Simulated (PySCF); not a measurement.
**Fr²⁺: the SCF solver's settings**

The same problem is solved with other solver options, one edit a run.

The runs use PySCF 2.14.0; method and basis as typed in the scripts.

9 further runs of the same task are left out: 1 for a known fault of the program, 8 that didn't finish.

## 1. The atom

Fr²⁺: 1 atom, charge 2, spin multiplicity 2.

## 2. The base run

Input file input.py:

```python
from pyscf import gto, scf

mol = gto.M(
    atom='Fr 0 0 0',
    basis='crenbl',
    ecp={'Fr': 'crenbl'},
    charge=2,
    spin=1,
    symmetry=True,
    verbose=4,
)
mf = scf.UHF(mol)
mf.kernel()
mf.dip_moment()
print('orbital energies (hartree):', [e[max(0, n-3):n+3].round(4) for e, n in zip(mf.mo_energy, mol.nelec)])
```

Launch:

```bash
OMP_NUM_THREADS=1 python input.py
```

The log of this run is left out.

In short: E(SCF) = -18.025975 Eh, 7 cycles, ⟨S²⟩ = 0.750.

## 3. Smearing width 0.01 hartree

Variant 1 changes smearing width: none → 0.01 hartree.

input.py: that of step 2 with these lines changed.

```diff
@@ -12,2 +12,3 @@
 mf = scf.UHF(mol)
+mf = scf.addons.smearing_(mf, sigma=0.01, method='fermi')
 mf.kernel()
```

Launch:

```bash
OMP_NUM_THREADS=1 python input.py
```

Output:

```text
PySCF version 2.14.0

[INPUT] verbose = 4
[INPUT] num. atoms = 1
[INPUT] num. electrons = 7
[INPUT] charge = 2
[INPUT] spin (= nelec alpha-beta = 2S) = 1
[INPUT] symmetry True subgroup None
[INPUT] Mole.unit = angstrom
[INPUT] Symbol           X                Y                Z      unit          X                Y                Z       unit  Magmom
[INPUT]  1 Fr     0.000000000000   0.000000000000   0.000000000000 AA    0.000000000000   0.000000000000   0.000000000000 Bohr   0.0

nuclear repulsion = 0
point group symmetry = SO3
symmetry origin: [0. 0. 0.]
symmetry axis x: [1. 0. 0.]
symmetry axis y: [0. 1. 0.]
symmetry axis z: [0. 0. 1.]
num. orbitals of irrep s+0 = 5
num. orbitals of irrep p-1 = 5
num. orbitals of irrep p+0 = 5
num. orbitals of irrep p+1 = 5
num. orbitals of irrep d-2 = 4
num. orbitals of irrep d-1 = 4
num. orbitals of irrep d+0 = 4
num. orbitals of irrep d+1 = 4
num. orbitals of irrep d+2 = 4
number of shells = 14
number of NR pGTOs = 40
number of NR cGTOs = 40
basis = crenbl
ecp = {'Fr': 'crenbl'}

******** <class 'pyscf.scf.smearing.SmearingSymAdaptedUHF'> ********
method = SmearingSymAdaptedUHF
initial guess = minao
damping factor = 0
level_shift factor = 0
DIIS = <class 'pyscf.scf.diis.CDIIS'>
diis_start_cycle = 1
diis_space = 8
diis_damp = 0
SCF conv_tol = 1e-09
SCF conv_tol_grad = None
SCF max_cycles = 50
direct_scf = True
direct_scf_tol = 1e-13
number electrons alpha = 4  beta = 3
Freeze 0 electrons in irreps []
    7 free electrons in irreps s+0 p-1 p+0 p+1 d-2 d-1 d+0 d+1 d+2
Set gradient conv threshold to 3.16228e-05
init E= -10.9050242870171
    sigma = 0.01  Optimized mu = -0.736921073167  entropy = 2.7033672532
    Total E(T) = -17.8296489442644  Free energy = -17.8566826167964  E0 = -17.8431657805304
cycle= 1 E= -17.8296489442644  delta_E= -6.92  |g|= 0.496  |ddm|= 33.5
    sigma = 0.01  Optimized mu = -1.1125450229  entropy = 2.7033672532
    Total E(T) = -17.8603510079025  Free energy = -17.8873846804345  E0 = -17.8738678441685
cycle= 2 E= -17.8603510079025  delta_E= -0.0307  |g|= 0.0881  |ddm|= 4.27
    sigma = 0.01  Optimized mu = -1.07933719282  entropy = 2.7033672532
    Total E(T) = -17.8604291730145  Free energy = -17.8874628455465  E0 = -17.8739460092805
cycle= 3 E= -17.8604291730145  delta_E= -7.82e-05  |g|= 0.00355  |ddm|= 0.0669
    sigma = 0.01  Optimized mu = -1.08050385566  entropy = 2.7033672532
    Total E(T) = -17.8604302104292  Free energy = -17.8874638829611  E0 = -17.8739470466951
cycle= 4 E= -17.8604302104292  delta_E= -1.04e-06  |g|= 0.000206  |ddm|= 0.0313
    sigma = 0.01  Optimized mu = -1.08041858204  entropy = 2.7033672532
    Total E(T) = -17.8604302172896  Free energy = -17.8874638898216  E0 = -17.8739470535556
cycle= 5 E= -17.8604302172896  delta_E= -6.86e-09  |g|= 4.06e-06  |ddm|= 0.002
    sigma = 0.01  Optimized mu = -1.08041965925  entropy = 2.7033672532
    Total E(T) = -17.8604302172948  Free energy = -17.8874638898268  E0 = -17.8739470535608
cycle= 6 E= -17.8604302172948  delta_E= -5.21e-12  |g|= 2.71e-07  |ddm|= 0.000118
    sigma = 0.01  Optimized mu = -1.08041965709  entropy = 2.7033672532
    Total E(T) = -17.8604302172949  Free energy = -17.8874638898269  E0 = -17.8739470535609
Extra cycle  E= -17.8604302172949  delta_E= -6.39e-14  |g|= 4.54e-08  |ddm|= 8.38e-06
converged SCF energy = -17.8604302172949  <S^2> = -1.7763568e-14  2S+1 = 1

WARN: System has nonzero charge 2; the dipole moment is origin-dependent.
Location of origin: [0. 0. 0.]

Dipole moment(X, Y, Z, Debye):  0.00000,  0.00000,  0.00000
orbital energies (hartree): [array([-1.0965, -1.0965, -1.0965, -0.3253, -0.2653, -0.2653]), array([-1.885 , -1.0965, -1.0965, -1.0965, -0.3253, -0.2653])]
```

Run time: 1.2 s. Hardware: 1 thread of Arm Neoverse N1, shared host.

Result: E(SCF) = -17.860430 Eh, 6 cycles, ⟨S²⟩ = 0.000.

Smearing with one chemical potential does not keep the typed spin. The energy is that at the smeared occupations, without the entropy term. Smearing with one chemical potential need not keep the typed spin, and ⟨S²⟩ has no meaning at fractional occupations. Both spins end with the same levels: the smearing has lost the typed open shell.

## 4. DIIS space 12

Variant 2 changes DIIS space: default → 12.

input.py: that of step 2 with these lines changed.

```diff
@@ -12,2 +12,3 @@
 mf = scf.UHF(mol)
+mf.diis_space = 12
 mf.kernel()
```

Launch:

```bash
OMP_NUM_THREADS=1 python input.py
```

Output (excerpt; [...] marks lines left out):

```text
[lines on the frontier levels of each cycle are left out]
PySCF version 2.14.0

[INPUT] verbose = 4
[INPUT] num. atoms = 1
[INPUT] num. electrons = 7
[INPUT] charge = 2
[INPUT] spin (= nelec alpha-beta = 2S) = 1
[INPUT] symmetry True subgroup None
[INPUT] Mole.unit = angstrom
[INPUT] Symbol           X                Y                Z      unit          X                Y                Z       unit  Magmom
[INPUT]  1 Fr     0.000000000000   0.000000000000   0.000000000000 AA    0.000000000000   0.000000000000   0.000000000000 Bohr   0.0

nuclear repulsion = 0
point group symmetry = SO3
symmetry origin: [0. 0. 0.]
symmetry axis x: [1. 0. 0.]
symmetry axis y: [0. 1. 0.]
symmetry axis z: [0. 0. 1.]
num. orbitals of irrep s+0 = 5
num. orbitals of irrep p-1 = 5
num. orbitals of irrep p+0 = 5
num. orbitals of irrep p+1 = 5
num. orbitals of irrep d-2 = 4
num. orbitals of irrep d-1 = 4
num. orbitals of irrep d+0 = 4
num. orbitals of irrep d+1 = 4
num. orbitals of irrep d+2 = 4
number of shells = 14
number of NR pGTOs = 40
number of NR cGTOs = 40
basis = crenbl
ecp = {'Fr': 'crenbl'}

******** <class 'pyscf.scf.uhf_symm.SymAdaptedUHF'> ********
method = SymAdaptedUHF
initial guess = minao
damping factor = 0
level_shift factor = 0
DIIS = <class 'pyscf.scf.diis.CDIIS'>
diis_start_cycle = 1
diis_space = 12
diis_damp = 0
SCF conv_tol = 1e-09
SCF conv_tol_grad = None
SCF max_cycles = 50
direct_scf = True
direct_scf_tol = 1e-13
number electrons alpha = 4  beta = 3
Freeze 0 electrons in irreps []
    7 free electrons in irreps s+0 p-1 p+0 p+1 d-2 d-1 d+0 d+1 d+2
Set gradient conv threshold to 3.16228e-05
init E= -10.9050242870171

cycle= 1 E= -17.9897725860785  delta_E= -7.08  |g|= 0.382  |ddm|= 33.5
cycle= 2 E= -18.0258656735618  delta_E= -0.0361  |g|= 0.013  |ddm|= 4.32
cycle= 3 E= -18.0259687776927  delta_E= -0.000103  |g|= 0.00232  |ddm|= 0.132
cycle= 4 E= -18.0259746116431  delta_E= -5.83e-06  |g|= 0.000524  |ddm|= 0.0307
cycle= 5 E= -18.0259749230972  delta_E= -3.11e-07  |g|= 6.6e-05  |ddm|= 0.00751
cycle= 6 E= -18.0259749277371  delta_E= -4.64e-09  |g|= 5.05e-06  |ddm|= 0.00102
cycle= 7 E= -18.0259749277637  delta_E= -2.66e-11  |g|= 4.4e-07  |ddm|= 5.39e-05
Extra cycle  E= -18.0259749277638  delta_E= -1.71e-13  |g|= 1.15e-07  |ddm|= 4e-06
converged SCF energy = -18.0259749277638  <S^2> = 0.7501714  2S+1 = 2.0001714

WARN: System has nonzero charge 2; the dipole moment is origin-dependent.
Location of origin: [0. 0. 0.]

Dipole moment(X, Y, Z, Debye):  0.00000,  0.00000,  0.00000
orbital energies (hartree): [array([-1.2179, -1.1586, -1.1586, -0.3268, -0.2807, -0.2807]), array([-1.8259, -1.1281, -1.1281, -0.7646, -0.3215, -0.2569])]
```

Wall time 1.1 s (1 thread of Arm Neoverse N1, shared host).

This run: E(SCF) = -18.025975 Eh (no change), 7 cycles, ⟨S²⟩ = 0.750.

## 5. DIIS space 4

Variant 3 changes DIIS space: default → 4.

input.py: that of step 2 with these lines changed.

```diff
@@ -12,2 +12,3 @@
 mf = scf.UHF(mol)
+mf.diis_space = 4
 mf.kernel()
```

Launch:

```bash
OMP_NUM_THREADS=1 python input.py
```

Output (excerpt; [...] marks lines left out):

```text
[lines on the frontier levels of each cycle are left out]
PySCF version 2.14.0

[INPUT] verbose = 4
[INPUT] num. atoms = 1
[INPUT] num. electrons = 7
[INPUT] charge = 2
[INPUT] spin (= nelec alpha-beta = 2S) = 1
[INPUT] symmetry True subgroup None
[INPUT] Mole.unit = angstrom
[INPUT] Symbol           X                Y                Z      unit          X                Y                Z       unit  Magmom
[INPUT]  1 Fr     0.000000000000   0.000000000000   0.000000000000 AA    0.000000000000   0.000000000000   0.000000000000 Bohr   0.0

nuclear repulsion = 0
point group symmetry = SO3
symmetry origin: [0. 0. 0.]
symmetry axis x: [1. 0. 0.]
symmetry axis y: [0. 1. 0.]
symmetry axis z: [0. 0. 1.]
num. orbitals of irrep s+0 = 5
num. orbitals of irrep p-1 = 5
num. orbitals of irrep p+0 = 5
num. orbitals of irrep p+1 = 5
num. orbitals of irrep d-2 = 4
num. orbitals of irrep d-1 = 4
num. orbitals of irrep d+0 = 4
num. orbitals of irrep d+1 = 4
num. orbitals of irrep d+2 = 4
number of shells = 14
number of NR pGTOs = 40
number of NR cGTOs = 40
basis = crenbl
ecp = {'Fr': 'crenbl'}

******** <class 'pyscf.scf.uhf_symm.SymAdaptedUHF'> ********
method = SymAdaptedUHF
initial guess = minao
damping factor = 0
level_shift factor = 0
DIIS = <class 'pyscf.scf.diis.CDIIS'>
diis_start_cycle = 1
diis_space = 4
diis_damp = 0
SCF conv_tol = 1e-09
SCF conv_tol_grad = None
SCF max_cycles = 50
direct_scf = True
direct_scf_tol = 1e-13
number electrons alpha = 4  beta = 3
Freeze 0 electrons in irreps []
    7 free electrons in irreps s+0 p-1 p+0 p+1 d-2 d-1 d+0 d+1 d+2
Set gradient conv threshold to 3.16228e-05
init E= -10.9050242870171

cycle= 1 E= -17.9897725860785  delta_E= -7.08  |g|= 0.382  |ddm|= 33.5
cycle= 2 E= -18.0258656735618  delta_E= -0.0361  |g|= 0.013  |ddm|= 4.32
cycle= 3 E= -18.0259687776927  delta_E= -0.000103  |g|= 0.00232  |ddm|= 0.132
cycle= 4 E= -18.0259746116431  delta_E= -5.83e-06  |g|= 0.000524  |ddm|= 0.0307
cycle= 5 E= -18.0259749230972  delta_E= -3.11e-07  |g|= 6.6e-05  |ddm|= 0.00751
cycle= 6 E= -18.0259749277313  delta_E= -4.63e-09  |g|= 5.58e-06  |ddm|= 0.00101
cycle= 7 E= -18.0259749277631  delta_E= -3.18e-11  |g|= 8.67e-07  |ddm|= 5.57e-05
Extra cycle  E= -18.0259749277638  delta_E= -7.6e-13  |g|= 2.35e-07  |ddm|= 3.72e-06
converged SCF energy = -18.0259749277638  <S^2> = 0.75017139  2S+1 = 2.0001714

WARN: System has nonzero charge 2; the dipole moment is origin-dependent.
Location of origin: [0. 0. 0.]

Dipole moment(X, Y, Z, Debye):  0.00000,  0.00000,  0.00000
orbital energies (hartree): [array([-1.2179, -1.1586, -1.1586, -0.3268, -0.2807, -0.2807]), array([-1.8259, -1.1281, -1.1281, -0.7646, -0.3215, -0.2569])]
```

It took 1.1 s on 1 thread of Arm Neoverse N1, shared host.

Outcome: E(SCF) = -18.025975 Eh (no change), 7 cycles, ⟨S²⟩ = 0.750.

## 6. Convergence threshold 0.001 hartree

Variant 4 changes convergence threshold: default → 0.001 hartree.

input.py: that of step 2 with these lines changed.

```diff
@@ -12,2 +12,3 @@
 mf = scf.UHF(mol)
+mf.conv_tol = 0.001
 mf.kernel()
```

Launch:

```bash
OMP_NUM_THREADS=1 python input.py
```

Output (excerpt; [...] marks lines left out):

```text
[lines on the frontier levels of each cycle are left out]
PySCF version 2.14.0

[INPUT] verbose = 4
[INPUT] num. atoms = 1
[INPUT] num. electrons = 7
[INPUT] charge = 2
[INPUT] spin (= nelec alpha-beta = 2S) = 1
[INPUT] symmetry True subgroup None
[INPUT] Mole.unit = angstrom
[INPUT] Symbol           X                Y                Z      unit          X                Y                Z       unit  Magmom
[INPUT]  1 Fr     0.000000000000   0.000000000000   0.000000000000 AA    0.000000000000   0.000000000000   0.000000000000 Bohr   0.0

nuclear repulsion = 0
point group symmetry = SO3
symmetry origin: [0. 0. 0.]
symmetry axis x: [1. 0. 0.]
symmetry axis y: [0. 1. 0.]
symmetry axis z: [0. 0. 1.]
num. orbitals of irrep s+0 = 5
num. orbitals of irrep p-1 = 5
num. orbitals of irrep p+0 = 5
num. orbitals of irrep p+1 = 5
num. orbitals of irrep d-2 = 4
num. orbitals of irrep d-1 = 4
num. orbitals of irrep d+0 = 4
num. orbitals of irrep d+1 = 4
num. orbitals of irrep d+2 = 4
number of shells = 14
number of NR pGTOs = 40
number of NR cGTOs = 40
basis = crenbl
ecp = {'Fr': 'crenbl'}

******** <class 'pyscf.scf.uhf_symm.SymAdaptedUHF'> ********
method = SymAdaptedUHF
initial guess = minao
damping factor = 0
level_shift factor = 0
DIIS = <class 'pyscf.scf.diis.CDIIS'>
diis_start_cycle = 1
diis_space = 8
diis_damp = 0
SCF conv_tol = 0.001
SCF conv_tol_grad = None
SCF max_cycles = 50
direct_scf = True
direct_scf_tol = 1e-13
number electrons alpha = 4  beta = 3
Freeze 0 electrons in irreps []
    7 free electrons in irreps s+0 p-1 p+0 p+1 d-2 d-1 d+0 d+1 d+2
Set gradient conv threshold to 0.0316228
init E= -10.9050242870171

cycle= 1 E= -17.9897725860785  delta_E= -7.08  |g|= 0.382  |ddm|= 33.5
cycle= 2 E= -18.0258656735618  delta_E= -0.0361  |g|= 0.013  |ddm|= 4.32
cycle= 3 E= -18.0259687776927  delta_E= -0.000103  |g|= 0.00232  |ddm|= 0.132
Extra cycle  E= -18.0259742389582  delta_E= -5.46e-06  |g|= 0.000765  |ddm|= 0.026
converged SCF energy = -18.0259742389582  <S^2> = 0.75015317  2S+1 = 2.0001532

WARN: System has nonzero charge 2; the dipole moment is origin-dependent.
Location of origin: [0. 0. 0.]

Dipole moment(X, Y, Z, Debye):  0.00000,  0.00000,  0.00000
orbital energies (hartree): [array([-1.2178, -1.1586, -1.1586, -0.3269, -0.2808, -0.2808]), array([-1.8262, -1.1283, -1.1283, -0.7647, -0.3214, -0.2569])]
```

It took 1 s on 1 thread of Arm Neoverse N1, shared host.

Outcome: E(SCF) = -18.025974 Eh (no change), 3 cycles, ⟨S²⟩ = 0.750.

## 7. Side by side

| run | E(SCF) (hartree) | from base (eV) | cycles | gap, α spin (eV) |
| --- | --- | --- | --- | --- |
| base | -18.025975 | 0 | 7 | 22.63 |
| smearing width 0.01 hartree | -17.860430 | not comparable | 6 | n/a |
| DIIS space 12 | -18.025975 | 0.0000 | 7 | 22.63 |
| DIIS space 4 | -18.025975 | 0.0000 | 7 | 22.63 |
| convergence threshold 0.001 hartree | -18.025974 | 0.0000 | 3 | 22.63 |

Wall time on 1 thread of Arm Neoverse N1, shared host, start-up included: base 1.1 s; smearing width 0.01 hartree 1.2 s; DIIS space 12 1.1 s; DIIS space 4 1.1 s; convergence threshold 0.001 hartree 1 s.

Distance from each run's final energy (log10 hartree) by cycle:

```csv
run,cycle 1,cycle 2,cycle 3,cycle 5,cycle 8,cycle 12
base,-1.4,-4.0,-5.2,-8.3,done,done
smearing width 0.01 hartree,-1.5,-4.1,-6.0,< -11,done,done
DIIS space 12,-1.4,-4.0,-5.2,-8.3,done,done
DIIS space 4,-1.4,-4.0,-5.2,-8.3,done,done
convergence threshold 0.001 hartree,-1.4,-4.0,-5.3,done,done,done
```

No change of the SCF energy comes from DIIS space 12 or DIIS space 4 or convergence threshold 0.001 hartree. With DIIS space 12, DIIS space 4 the path hardly changes: 7 cycles against 7. The cycles with DIIS space 12 repeat those of the base digit for digit, so the setting never acted.
